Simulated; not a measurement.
# SnH: a trial structure relaxed, part 2 of 3

Aim: relax a trial structure of SnH and see where it ends.

DFT PBE, scalar-relativistic, plane waves, PAW.

## 3. Rough relaxation on the coarse mesh

File input.yaml:

```yaml
crystal:
  lattice:
    - [3.88583867, 0.0, 0.0]
    - [-1.94291934, 3.36523501, 0.0]
    - [0.0, 0.0, 5.45711313]
  atoms:
    - { symbol: Sn, position: [0.33333333, 0.66666667, 0.25] }
    - { symbol: Sn, position: [0.66666667, 0.33333333, 0.75] }
    - { symbol: H, position: [0.0, 0.0, 0.0] }
    - { symbol: H, position: [0.0, 0.0, 0.5] }
basis:
  ecutwfc: 420
kpoints:
  mp_grid: { grid: [6, 6, 4] }
hamiltonian:
  xc: pbe
scf:
  occupations: { method: gaussian, width: 0.1 }
  lower_state_search: "off"
output:
  forces: true
  stress: true
  eigenvalues: true
relax:
  adjacent_minimum: "off"
  f_tol: 0.04
  max_steps: 70
  cell: { stress_tol: 0.4 }
```

Started as:

```
> dft run input.yaml --threads 1 --pin off --max-ram 2560MiB --backend cpu --events-out ev --progress --plain --runs-dir out
```

What it wrote:

```text
Warning: RAYON_NUM_THREADS=1 ignored (pool sized by the plan → 1); use --threads N
Engine: dft, x86_64-unknown-linux-gnu
Pseudopotentials: kind: paw
Pseudopotential: Sn, paw, valence charge 14, recommended cutoff 420 eV (normal), Sn.paw
Pseudopotential: H, paw, valence charge 1, recommended cutoff 420 eV (normal), H.paw
Functional definition: PBE
  parameter kappa = 0.804
  parameter beta = 0.06672455060314922
  exchange = pbe_x(kappa = kappa, mu = beta*pi^2/3)
  correlation = pbe_c(beta = beta)
Crystal: 4 atoms, lattice volume = 71.361 Å³
Basis set: ecut = 420 eV, 1423 PW (Γ), exchange–correlation on 54×54×80 points (8 copies of the dense FFT grid, shifted against one another)
Bands: 19, of which v1, the nominal top of the filled ones, is band 15 counted from 1 (14 counted from 0)
Symmetry: 24 space group operations
Space group: P63/mmc (ITA 194), of the structure as read, at distance tolerance 4.1e-5 Å
k-points: 21 of 144
Non-local potential: Sn, projectors of the file, l = 0: 2, l = 1: 2, l = 2: 2, l = 3: 2
Non-local potential: H, projectors of the file, l = 0: 2, l = 1: 1
PAW form: soft (Blöchl's): semilocal exchange-correlation on the pseudo side does not see the compensation charge
PAW one-centre angular grid: Sn, 590 points (default); XC on 64 Gauss nodes
PAW one-centre angular grid: H, 110 points (default); XC on 64 Gauss nodes
Initial density: superposition of atomic densities (neutral atoms: chi_scale 0, normalization atom), corrected by the library's trained network
Initial wavefunctions: pseudopotential atomic-orbital guess
Functional: x = pbe(κ = 0.804, μ = 0.2195149727645171), c = pbe(β = 0.06672455060314922)
SCF iter   1: F=—  HF=-12077.741544 eV  |F-HF|=—  |Δ(HF+E_count)|=         —  Δρ=1.62e-3  dr2=2.04e-3  ethr=1.77e-3  ⟨swp⟩=6.0  Hψ=1966  notcnv=0
preconditioner: auto → Kerker (q_TF=auto, 2.361 Å⁻¹)  [metal: Δε(μ)=0.060 eV  Ē_g=18.270 eV  σ=0.100 eV  W_gap=0.31  n_scr=22 (ndim 8)  ℏωp=24.1 eV  f_vac=0.000  D(μ)=4.13/eV (n_scr^D=40)]
SCF iter   2: F=—  HF=-12077.739978 eV  |F-HF|=—  |Δ(HF+E_count)|=   1.57e-3  Δρ=9.70e-4  dr2=7.57e-4  ethr=6.81e-6  ⟨swp⟩=2.8  Hψ=885  notcnv=0
SCF iter   3: F=—  HF=-12077.739974 eV  |F-HF|=—  |Δ(HF+E_count)|=   3.27e-6  Δρ=2.84e-4  dr2=4.95e-5  ethr=2.52e-6  ⟨swp⟩=3.0  Hψ=719  notcnv=0
SCF iter   4: F=—  HF=-12077.739952 eV  |F-HF|=—  |Δ(HF+E_count)|=   2.26e-5  Δρ=1.35e-4  dr2=1.31e-5  ethr=1.65e-7  ⟨swp⟩=2.0  Hψ=599  notcnv=0
SCF iter   5: F=—  HF=-12077.739951 eV  |F-HF|=—  |Δ(HF+E_count)|=   4.39e-7  Δρ=3.95e-5  dr2=1.03e-6  ethr=4.38e-8  ⟨swp⟩=2.0  Hψ=677  notcnv=0
SCF iter   6: F=-12077.739951 eV  HF=-12077.739951 eV  |F-HF|=3.73e-9  |Δ(HF+E_count)|=   6.00e-7  Δρ=5.94e-6  dr2=2.20e-8  ethr=3.33e-10  ⟨swp⟩=4.7  Hψ=1846  notcnv=0
SCF 1 converged in 6 iterations: F = -12077.739951 eV  dr2 = 2.20e-8
relax step   1: F+E_penalty+E_count = -12077.73995075 eV  Δ(F+E_penalty+E_count) = +0.000e0 eV  max|allowed force component| = 8.327e-17 eV/Å  Δτ_max = 0.0000 Å  P = -4.834 GPa  Ω = 71.361 Å³  (6 SCF iters, dr2 threshold 1.00e-7 eV, accepted)
Crystal: 4 atoms, lattice volume = 63.668 Å³
Basis set: ecut = 420 eV, 1241 PW (Γ), exchange–correlation on 54×54×80 points (8 copies of the dense FFT grid, shifted against one another)
Initial density: handed on by an earlier stage of this run
Initial wavefunctions: those handed on with the density
iter 1 solved again at ethr=2.93e-5 eV; its pass at ethr=3.10e-3 eV (dr2=8.79e-3 eV) is discarded
SCF iter   1: F=—  HF=-12077.951834 eV  |F-HF|=—  |Δ(HF+E_count)|=         —  Δρ=3.48e-3  dr2=9.32e-3  ethr=2.93e-5  ⟨swp⟩=2.0  Hψ=2507  notcnv=0
preconditioner: auto → Resta (q_TF=auto, 2.407 Å⁻¹)  ε∞=2.9  [insulator: Δε(μ)=0.250 eV  Ē_g=18.544 eV  σ=0.100 eV  W_gap=0.92  n_scr=22 (ndim 8)  ℏωp=25.5 eV  f_vac=0.000  D(μ)=0.83/eV (n_scr^D=2)  ε∞_Penn≈2.9]
SCF iter   2: F=—  HF=-12077.949179 eV  |F-HF|=—  |Δ(HF+E_count)|=   2.66e-3  Δρ=1.23e-3  dr2=1.10e-3  ethr=2.93e-5  ⟨swp⟩=1.8  Hψ=440  notcnv=0
SCF iter   3: F=—  HF=-12077.948959 eV  |F-HF|=—  |Δ(HF+E_count)|=   2.20e-4  Δρ=2.51e-4  dr2=2.60e-5  ethr=3.65e-6  ⟨swp⟩=2.0  Hψ=465  notcnv=0
SCF iter   4: F=—  HF=-12077.948973 eV  |F-HF|=—  |Δ(HF+E_count)|=   1.44e-5  Δρ=7.15e-5  dr2=2.25e-6  ethr=8.67e-8  ⟨swp⟩=2.4  Hψ=558  notcnv=0
SCF iter   5: F=-12077.948974 eV  HF=-12077.948974 eV  |F-HF|=3.00e-8  |Δ(HF+E_count)|=   7.48e-7  Δρ=1.01e-5  dr2=5.03e-8  ethr=1.33e-9  ⟨swp⟩=6.3  Hψ=1785  notcnv=0
SCF 2 converged in 5 iterations: F = -12077.948974 eV  dr2 = 5.03e-8
relax step   2: F+E_penalty+E_count = -12077.94897398 eV  Δ(F+E_penalty+E_count) = -2.090e-1 eV  max|allowed force component| = 6.708e-17 eV/Å  Δτ_max = 0.0000 Å  P = -1.130 GPa  Ω = 63.668 Å³  energy of the carried Pulay correction = +3.855e-3 eV  (5 SCF iters, dr2 threshold 4.00e-7 eV, accepted)
Crystal: 4 atoms, lattice volume = 59.575 Å³
Basis set: ecut = 420 eV, 1141 PW (Γ), exchange–correlation on 54×54×80 points (8 copies of the dense FFT grid, shifted against one another)
iter 1 solved again at ethr=1.50e-5 eV; its pass at ethr=3.10e-3 eV (dr2=4.50e-3 eV) is discarded
SCF iter   1: F=—  HF=-12078.022363 eV  |F-HF|=—  |Δ(HF+E_count)|=         —  Δρ=2.52e-3  dr2=5.11e-3  ethr=1.50e-5  ⟨swp⟩=2.0  Hψ=2602  notcnv=0
preconditioner: auto → Kerker (q_TF=auto, 2.434 Å⁻¹)  [metal: Δε(μ)=0.006 eV  Ē_g=18.781 eV  σ=0.100 eV  W_gap=0.03  n_scr=22 (ndim 8)  ℏωp=26.4 eV  f_vac=0.000  D(μ)=1.76/eV (n_scr^D=10)]
SCF iter   2: F=—  HF=-12078.021290 eV  |F-HF|=—  |Δ(HF+E_count)|=   1.07e-3  Δρ=1.51e-3  dr2=1.94e-3  ethr=1.50e-5  ⟨swp⟩=1.0  Hψ=399  notcnv=0
SCF iter   3: F=—  HF=-12078.020697 eV  |F-HF|=—  |Δ(HF+E_count)|=   5.93e-4  Δρ=3.16e-4  dr2=7.62e-5  ethr=6.48e-6  ⟨swp⟩=2.0  Hψ=473  notcnv=0
SCF iter   4: F=—  HF=-12078.020683 eV  |F-HF|=—  |Δ(HF+E_count)|=   1.46e-5  Δρ=6.91e-5  dr2=3.52e-6  ethr=2.54e-7  ⟨swp⟩=2.9  Hψ=712  notcnv=0
SCF iter   5: F=-12078.020682 eV  HF=-12078.020682 eV  |F-HF|=6.49e-8  |Δ(HF+E_count)|=   5.73e-7  Δρ=2.13e-5  dr2=1.81e-7  ethr=1.33e-9  ⟨swp⟩=6.9  Hψ=2029  notcnv=0
SCF 3 converged in 5 iterations: F = -12078.020682 eV  dr2 = 1.81e-7
relax step   3: F+E_penalty+E_count = -12078.02068234 eV  Δ(F+E_penalty+E_count) = -7.171e-2 eV  max|allowed force component| = 1.110e-16 eV/Å  Δτ_max = 0.0000 Å  P = +1.747 GPa  Ω = 59.575 Å³  energy of the carried Pulay correction = +6.102e-3 eV  (5 SCF iters, dr2 threshold 4.00e-7 eV, accepted)
Crystal: 4 atoms, lattice volume = 60.887 Å³
Basis set: ecut = 420 eV, 1177 PW (Γ), exchange–correlation on 54×54×80 points (8 copies of the dense FFT grid, shifted against one another)
iter 1 solved again at ethr=1.48e-5 eV; its pass at ethr=3.10e-3 eV (dr2=4.44e-3 eV) is discarded
SCF iter   1: F=—  HF=-12078.044433 eV  |F-HF|=—  |Δ(HF+E_count)|=         —  Δρ=2.53e-3  dr2=4.68e-3  ethr=1.48e-5  ⟨swp⟩=2.4  Hψ=2598  notcnv=0
preconditioner: auto → Resta (q_TF=auto, 2.425 Å⁻¹)  ε∞=2.9  [insulator: Δε(μ)=0.158 eV  Ē_g=18.780 eV  σ=0.100 eV  W_gap=0.54  n_scr=22 (ndim 8)  ℏωp=26.1 eV  f_vac=0.000  D(μ)=2.10/eV (n_scr^D=22)  ε∞_Penn≈2.9]
SCF iter   2: F=—  HF=-12078.043176 eV  |F-HF|=—  |Δ(HF+E_count)|=   1.26e-3  Δρ=7.98e-4  dr2=5.50e-4  ethr=1.48e-5  ⟨swp⟩=1.5  Hψ=420  notcnv=0
SCF iter   3: F=—  HF=-12078.043021 eV  |F-HF|=—  |Δ(HF+E_count)|=   1.54e-4  Δρ=1.69e-4  dr2=2.39e-5  ethr=1.83e-6  ⟨swp⟩=1.9  Hψ=457  notcnv=0
SCF iter   4: F=—  HF=-12078.043017 eV  |F-HF|=—  |Δ(HF+E_count)|=   4.31e-6  Δρ=3.66e-5  dr2=5.84e-7  ethr=7.96e-8  ⟨swp⟩=2.0  Hψ=499  notcnv=0
SCF iter   5: F=-12078.043017 eV  HF=-12078.043017 eV  |F-HF|=9.24e-9  |Δ(HF+E_count)|=   2.84e-7  Δρ=8.85e-6  dr2=2.81e-8  ethr=1.33e-9  ⟨swp⟩=5.7  Hψ=1876  notcnv=0
SCF 4 converged in 5 iterations: F = -12078.043017 eV  dr2 = 2.81e-8
relax step   4: F+E_penalty+E_count = -12078.04301676 eV  Δ(F+E_penalty+E_count) = -2.233e-2 eV  max|allowed force component| = 5.089e-17 eV/Å  Δτ_max = 0.0000 Å  P = +0.182 GPa  Ω = 60.887 Å³  energy of the carried Pulay correction = +5.376e-3 eV  (5 SCF iters, dr2 threshold 4.00e-7 eV, accepted)
Crystal: 4 atoms, lattice volume = 61.242 Å³
Basis set: ecut = 420 eV, 1161 PW (Γ), exchange–correlation on 54×54×80 points (8 copies of the dense FFT grid, shifted against one another)
iter 1 solved again at ethr=2.74e-5 eV; its pass at ethr=3.10e-3 eV (dr2=8.22e-3 eV) is discarded
SCF iter   1: F=—  HF=-12078.052134 eV  |F-HF|=—  |Δ(HF+E_count)|=         —  Δρ=3.08e-3  dr2=8.63e-3  ethr=2.74e-5  ⟨swp⟩=2.0  Hψ=2716  notcnv=0
preconditioner: auto → Kerker (q_TF=auto, 2.422 Å⁻¹)  [metal: Δε(μ)=0.077 eV  Ē_g=18.736 eV  σ=0.100 eV  W_gap=0.40  n_scr=22 (ndim 8)  ℏωp=26.0 eV  f_vac=0.000  D(μ)=1.86/eV (n_scr^D=10)]
SCF iter   2: F=—  HF=-12078.050268 eV  |F-HF|=—  |Δ(HF+E_count)|=   1.87e-3  Δρ=1.65e-3  dr2=2.93e-3  ethr=2.74e-5  ⟨swp⟩=1.1  Hψ=402  notcnv=0
SCF iter   3: F=—  HF=-12078.049395 eV  |F-HF|=—  |Δ(HF+E_count)|=   8.73e-4  Δρ=4.37e-4  dr2=1.44e-4  ethr=9.76e-6  ⟨swp⟩=1.8  Hψ=456  notcnv=0
SCF iter   4: F=—  HF=-12078.049366 eV  |F-HF|=—  |Δ(HF+E_count)|=   2.83e-5  Δρ=8.50e-5  dr2=3.05e-6  ethr=4.80e-7  ⟨swp⟩=2.1  Hψ=506  notcnv=0
SCF iter   5: F=-12078.049367 eV  HF=-12078.049367 eV  |F-HF|=7.93e-8  |Δ(HF+E_count)|=   1.99e-7  Δρ=2.14e-5  dr2=1.58e-7  ethr=1.33e-9  ⟨swp⟩=6.6  Hψ=2033  notcnv=0
SCF 5 converged in 5 iterations: F = -12078.049367 eV  dr2 = 1.58e-7
relax step   5: F+E_penalty+E_count = -12078.04936676 eV  Δ(F+E_penalty+E_count) = -6.350e-3 eV  max|allowed force component| = 4.510e-17 eV/Å  Δτ_max = 0.0000 Å  P = -0.230 GPa  Ω = 61.242 Å³  energy of the carried Pulay correction = +5.192e-3 eV  (5 SCF iters, dr2 threshold 4.00e-7 eV, accepted)
Crystal: 4 atoms, lattice volume = 61.082 Å³
Basis set: ecut = 420 eV, 1165 PW (Γ), exchange–correlation on 54×54×80 points (8 copies of the dense FFT grid, shifted against one another)
iter 1 solved again at ethr=1.33e-6 eV; its pass at ethr=3.10e-3 eV (dr2=4.00e-4 eV) is discarded
SCF iter   1: F=—  HF=-12078.055831 eV  |F-HF|=—  |Δ(HF+E_count)|=         —  Δρ=6.94e-4  dr2=4.64e-4  ethr=1.33e-6  ⟨swp⟩=2.1  Hψ=2744  notcnv=0
preconditioner: auto → Kerker (q_TF=auto, 2.423 Å⁻¹)  [metal: Δε(μ)=0.075 eV  Ē_g=18.723 eV  σ=0.100 eV  W_gap=0.40  n_scr=22 (ndim 8)  ℏωp=26.0 eV  f_vac=0.000  D(μ)=2.20/eV (n_scr^D=22)]
SCF iter   2: F=—  HF=-12078.055756 eV  |F-HF|=—  |Δ(HF+E_count)|=   7.45e-5  Δρ=4.73e-4  dr2=2.23e-4  ethr=1.33e-6  ⟨swp⟩=1.0  Hψ=399  notcnv=0
SCF iter   3: F=—  HF=-12078.055692 eV  |F-HF|=—  |Δ(HF+E_count)|=   6.39e-5  Δρ=5.61e-5  dr2=2.67e-6  ethr=7.43e-7  ⟨swp⟩=2.0  Hψ=472  notcnv=0
SCF iter   4: F=-12078.055693 eV  HF=-12078.055693 eV  |F-HF|=2.88e-8  |Δ(HF+E_count)|=   4.51e-7  Δρ=1.28e-5  dr2=6.29e-8  ethr=1.33e-9  ⟨swp⟩=6.8  Hψ=1978  notcnv=0
SCF 6 converged in 4 iterations: F = -12078.055693 eV  dr2 = 6.29e-8
relax step   6: F+E_penalty+E_count = -12078.05569277 eV  Δ(F+E_penalty+E_count) = -6.326e-3 eV  max|allowed force component| = 3.701e-17 eV/Å  Δτ_max = 0.0000 Å  P = -0.219 GPa  Ω = 61.082 Å³  energy of the carried Pulay correction = +5.274e-3 eV  (4 SCF iters, dr2 threshold 4.00e-7 eV, accepted)
Basis set: ecut = 420 eV, 1165 PW (Γ), exchange–correlation on 48×48×80 points (8 copies of the dense FFT grid, shifted against one another)
Initial wavefunctions: pseudopotential atomic-orbital guess (no wavefunctions were taken with the density)
iter 1 solved again at ethr=3.22e-7 eV; its pass at ethr=3.10e-3 eV (dr2=9.65e-5 eV) is discarded
SCF iter   1: F=—  HF=-12078.054167 eV  |F-HF|=—  |Δ(HF+E_count)|=         —  Δρ=2.63e-4  dr2=3.83e-6  ethr=3.22e-7  ⟨swp⟩=2.7  Hψ=2902  notcnv=0
preconditioner: auto → Kerker (q_TF=auto, 2.423 Å⁻¹)  [metal: Δε(μ)=0.079 eV  Ē_g=18.722 eV  σ=0.100 eV  W_gap=0.42  n_scr=22 (ndim 8)  ℏωp=26.0 eV  f_vac=0.000  D(μ)=2.20/eV (n_scr^D=22)]
SCF iter   2: F=—  HF=-12078.054229 eV  |F-HF|=—  |Δ(HF+E_count)|=   6.21e-5  Δρ=1.39e-4  dr2=1.05e-6  ethr=1.28e-8  ⟨swp⟩=2.1  Hψ=514  notcnv=0
SCF iter   3: F=—  HF=-12078.054248 eV  |F-HF|=—  |Δ(HF+E_count)|=   1.92e-5  Δρ=8.99e-6  dr2=1.09e-8  ethr=3.49e-9  ⟨swp⟩=2.0  Hψ=501  notcnv=0
SCF iter   4: F=-12078.054248 eV  HF=-12078.054248 eV  |F-HF|=1.37e-9  |Δ(HF+E_count)|=   5.06e-8  Δρ=1.56e-6  dr2=1.23e-9  ethr=8.53e-12  ⟨swp⟩=5.8  Hψ=1827  notcnv=0
SCF 7 converged in 4 iterations: F = -12078.054248 eV  dr2 = 1.23e-9
relax step   7: F+E_penalty+E_count = -12078.05424836 eV  Δ(F+E_penalty+E_count) = +1.444e-3 eV  max|allowed force component| = 5.667e-17 eV/Å  Δτ_max = 0.0000 Å  P = -0.260 GPa  Ω = 61.082 Å³  stress off target by 4.13e-1 GPa  SCF on the basis re-selected at this cell (its energy is not comparable with the rows above)  (4 SCF iters)
basis re-selected at this cell: Δ(F+E_penalty+E_count) = +1.444e-3 eV, ΔP = -0.041 GPa vs the last step (what re-selecting the basis moved, of the pressure what is left beyond the Pulay correction that the steps carried, after the strain that the cell walked since its last selection, with what the two solves' SCF thresholds leave and, on support functions, any second-order correction that the steps lacked; it is no measure of the basis error at this ecutwfc). The dense FFT grid was sized anew with the basis: this SCF ran on 24×24×40 points, the steps before it on 27×27×40, so part of this shift can come from that change (see relax.cell in the input reference). This SCF's stress stands 4.13e-1 GPa from its target on what of the cell is left free (relax.cell.stress_tol is 4.00e-1 GPa) and its largest allowed force component is 5.67e-17 eV/Å (relax.f_tol is 4.00e-2 eV/Å): not within both, so this SCF does not close the relaxation
Crystal: 4 atoms, lattice volume = 60.856 Å³
Basis set: ecut = 420 eV, 1159 PW (Γ), exchange–correlation on 48×48×80 points (8 copies of the dense FFT grid, shifted against one another)
iter 1 solved again at ethr=1.45e-7 eV; its pass at ethr=3.10e-3 eV (dr2=4.34e-5 eV) is discarded
SCF iter   1: F=—  HF=-12078.054987 eV  |F-HF|=—  |Δ(HF+E_count)|=         —  Δρ=2.52e-4  dr2=6.13e-5  ethr=1.45e-7  ⟨swp⟩=3.1  Hψ=2459  notcnv=0
preconditioner: auto → Resta (q_TF=auto, 2.425 Å⁻¹)  ε∞=2.9  [insulator: Δε(μ)=0.112 eV  Ē_g=18.734 eV  σ=0.100 eV  W_gap=0.57  n_scr=22 (ndim 8)  ℏωp=26.1 eV  f_vac=0.000  D(μ)=2.10/eV (n_scr^D=22)  ε∞_Penn≈2.9]
SCF iter   2: F=—  HF=-12078.054974 eV  |F-HF|=—  |Δ(HF+E_count)|=   1.36e-5  Δρ=1.27e-4  dr2=1.57e-5  ethr=1.45e-7  ⟨swp⟩=1.4  Hψ=414  notcnv=0
SCF iter   3: F=-12078.054969 eV  HF=-12078.054969 eV  |F-HF|=1.06e-7  |Δ(HF+E_count)|=   4.45e-6  Δρ=1.94e-5  dr2=3.65e-7  ethr=1.33e-9  ⟨swp⟩=4.9  Hψ=1999  notcnv=0
SCF 8 converged in 3 iterations: F = -12078.054969 eV  dr2 = 3.65e-7
relax step   8: F+E_penalty+E_count = -12078.05496916 eV  Δ(F+E_penalty+E_count) = -7.208e-4 eV  max|allowed force component| = 7.055e-17 eV/Å  Δτ_max = 0.0000 Å  P = -0.077 GPa  Ω = 60.856 Å³  energy of the carried Pulay correction = +1.139e-4 eV  (3 SCF iters, dr2 threshold 4.00e-7 eV, accepted)
iter 1 solved again at ethr=2.99e-7 eV; its pass at ethr=3.10e-3 eV (dr2=8.96e-5 eV) is discarded
SCF iter   1: F=—  HF=-12078.054847 eV  |F-HF|=—  |Δ(HF+E_count)|=         —  Δρ=2.21e-5  dr2=3.71e-7  ethr=2.99e-7  ⟨swp⟩=2.7  Hψ=2900  notcnv=0
preconditioner: auto → Resta (q_TF=auto, 2.425 Å⁻¹)  ε∞=2.9  [insulator: Δε(μ)=0.109 eV  Ē_g=18.734 eV  σ=0.100 eV  W_gap=0.56  n_scr=22 (ndim 8)  ℏωp=26.1 eV  f_vac=0.000  D(μ)=2.12/eV (n_scr^D=22)  ε∞_Penn≈2.9]
SCF iter   2: F=—  HF=-12078.054852 eV  |F-HF|=—  |Δ(HF+E_count)|=   4.72e-6  Δρ=1.28e-5  dr2=1.23e-7  ethr=1.24e-9  ⟨swp⟩=2.2  Hψ=694  notcnv=0
SCF iter   3: F=—  HF=-12078.054852 eV  |F-HF|=—  |Δ(HF+E_count)|=   7.25e-9  Δρ=2.10e-6  dr2=3.07e-9  ethr=4.10e-10  ⟨swp⟩=2.1  Hψ=467  notcnv=0
SCF iter   4: F=-12078.054852 eV  HF=-12078.054852 eV  |F-HF|=4.37e-11  |Δ(HF+E_count)|=  5.51e-10  Δρ=5.35e-7  dr2=9.53e-11  ethr=8.53e-12  ⟨swp⟩=5.1  Hψ=1553  notcnv=0
SCF 9 converged in 4 iterations: F = -12078.054852 eV  dr2 = 9.53e-11
relax step   9: F+E_penalty+E_count = -12078.05485200 eV  Δ(F+E_penalty+E_count) = +1.172e-4 eV  max|allowed force component| = 9.483e-17 eV/Å  Δτ_max = 0.0000 Å  P = -0.077 GPa  Ω = 60.856 Å³  stress off target by 9.57e-2 GPa  SCF on the basis re-selected at this cell (its energy is not comparable with the rows above)  (4 SCF iters)
basis re-selected at this cell: Δ(F+E_penalty+E_count) = +1.172e-4 eV, ΔP = -0.001 GPa vs the last step (what re-selecting the basis moved, of the pressure what is left beyond the Pulay correction that the steps carried, after the strain that the cell walked since its last selection, with what the two solves' SCF thresholds leave and, on support functions, any second-order correction that the steps lacked; it is no measure of the basis error at this ecutwfc). This SCF's stress stands 9.57e-2 GPa from its target on what of the cell is left free (relax.cell.stress_tol is 4.00e-1 GPa) and its largest allowed force component is 9.48e-17 eV/Å (relax.f_tol is 4.00e-2 eV/Å): within both
SCF converged after 4 iterations
Free energy (F): -12078.054852 eV
Harris-Foulkes:  -12078.054852 eV  (|F-HF|=4.37e-11)
Internal energy: -12078.044248 eV  (E = F + TS)
E sigma→0 (E₀):  -12078.049550 eV
Entropy (-TS):   -0.010604 eV (-2.651 meV/atom)
Fermi energy:    9.974082 eV
--- Per-component energies (eV) ---
  E_band       = -178.084379
  E_kinetic    = 396.051795
  E_local      = -1700.702327  (includes V_loc(G=0)·N_el)
  E_nonlocal   = -63.148241
  E_hartree    = 1054.696399
  E_xc         = -783.273270
  E_vxc        = -215.166820  (∫ρ·V_xc dr)
  E_paw        = -8269.176740  (= ΣΔE_a)
  E_vpaw       = -704.509467  (= ΣTr[D̂ρ^β])
  E_aug_tail   = -0.002005  (compensation charges beyond the density's cutoff)
  E_ewald      = -2712.489860
  E_smearing   = -0.010604  (= −TS)
  E_closure    = 0.000000  (closes the sum)
  Σ components = -12078.054852   (vs F -12078.054852, Δ=0.00e0)
--- Forces (eV/Å), atoms counted from 1 ---
  atom   1  Sn    -0.00000000    -0.00000000     0.00000000
  atom   2  Sn     0.00000000     0.00000000    -0.00000000
  atom   3  H     -0.00000000     0.00000000    -0.00000000
  atom   4  H     -0.00000000    -0.00000000    -0.00000000
  max |Σ_I F_I| component: 2.78e-17 eV/Å
--- Stress (GPa, compression-positive) ---
       -0.068169       0.000000       0.000000
        0.000000      -0.068169      -0.000000
        0.000000      -0.000000      -0.095698
  P = ⅓ Tr σ = -0.0773 GPa (-0.773 kbar)
--- Band table (eV; the first three rows and the last of 21) ---
  k-point 0: bands = ["-11.6031", "-11.5902", "-11.5546", "-11.5546", "-11.5472", "-11.5472", "-11.5353", "-11.5353", "-11.4817", "-11.4817", "-1.5478", "2.6642", "3.2224", "11.9279", "15.1912", "15.3161", "15.3161", "15.6189", "16.3211"]
  k-point 1: bands = ["-11.6008", "-11.5917", "-11.5597", "-11.5597", "-11.5516", "-11.5516", "-11.5212", "-11.5212", "-11.4863", "-11.4863", "-1.2681", "0.9699", "5.4228", "10.9282", "14.5712", "14.9094", "15.4937", "15.4937", "16.2356"]
  k-point 2: bands = ["-11.5958", "-11.5958", "-11.5589", "-11.5589", "-11.5589", "-11.5589", "-11.5005", "-11.5005", "-11.5005", "-11.5005", "-0.4276", "-0.4276", "8.2533", "8.2533", "14.4522", "14.4522", "15.9081", "15.9081", "15.9081"]
  k-point 20: bands = ["-11.5866", "-11.5866", "-11.5553", "-11.5553", "-11.5002", "-11.5002", "-11.4960", "-11.4960", "-11.4852", "-11.4852", "4.5363", "4.5363", "4.9177", "4.9177", "7.1692", "7.1692", "13.3207", "13.3207", "13.8790"]
--- Relaxed structure (7 steps of the walk, 7 accepted, 2 SCFs on fresh bases) ---
  F+E_penalty+E_count = -12078.05485200 eV   max|allowed force component| = 9.483e-17 eV/Å   (the final SCF, on the basis selected at the relaxed cell)
  cell:  # Å, volume = 60.8562 Å³
    - [3.453325435018003, 2.5654415401422656e-9, 0.0]
    - [-1.726662719730739, 2.990667552977817, 0.0]
    - [0.0, 0.0, 5.892491872945946]
  atoms:
    - { symbol: Sn, position: [0.3333333333333333, 0.6666666666666666, 0.25000000000000006] }
    - { symbol: Sn, position: [0.6666666666666666, 0.33333333333333337, 0.7500000000000001] }
    - { symbol: H, position: [2.009940227830257e-34, 1.681136442816872e-34, 2.614731410974101e-35] }
    - { symbol: H, position: [3.834143878222682e-34, 1.0134510448385824e-34, 0.5000000000000001] }
```

It took 7.5 s on 1 thread of Intel Xeon 6975P-C (Granite Rapids), shared host; peak memory 0.41 GiB.

Relaxation path:

```
step  E - E(step 1) (eV/cell)  largest force component (eV/Å)  pressure (GPa)  volume (Å³)
   1                   0.0000                          0.0000           -4.83        71.36
   2                  -0.2090                          0.0000           -1.13        63.67
   3                  -0.2807                          0.0000            1.75        59.58
   4                  -0.3031                          0.0000            0.18        60.89
   5                  -0.3094                          0.0000           -0.23        61.24
   6                  -0.3157                          0.0000           -0.22        61.08
   7                  -0.3143                          0.0000           -0.26        61.08
   8                  -0.3150                          0.0000           -0.08        60.86
   9                  -0.3149                          0.0000           -0.08        60.86
```

Step 1 is the start. Steps 7, 9 each repeat the geometry before them on a plane-wave basis chosen anew, so the energy can jump there without any move.

|  | before | after | change |
| --- | --- | --- | --- |
| a (Å) | 3.886 | 3.453 | -11.1 % |
| b (Å) | 3.886 | 3.453 | -11.1 % |
| c (Å) | 5.457 | 5.892 | +8.0 % |
| volume (Å³/atom) | 17.84 | 15.21 | -14.7 % |
| shortest distance (Å) | 2.626 | 2.479 | -5.6 % |
| space group (0.01 Å) | P6_3/mmc | P6_3/mmc | same |

The run keeps the 24 symmetry operations of the start, so it could not have lowered the symmetry.

[end of part 2 of 3]
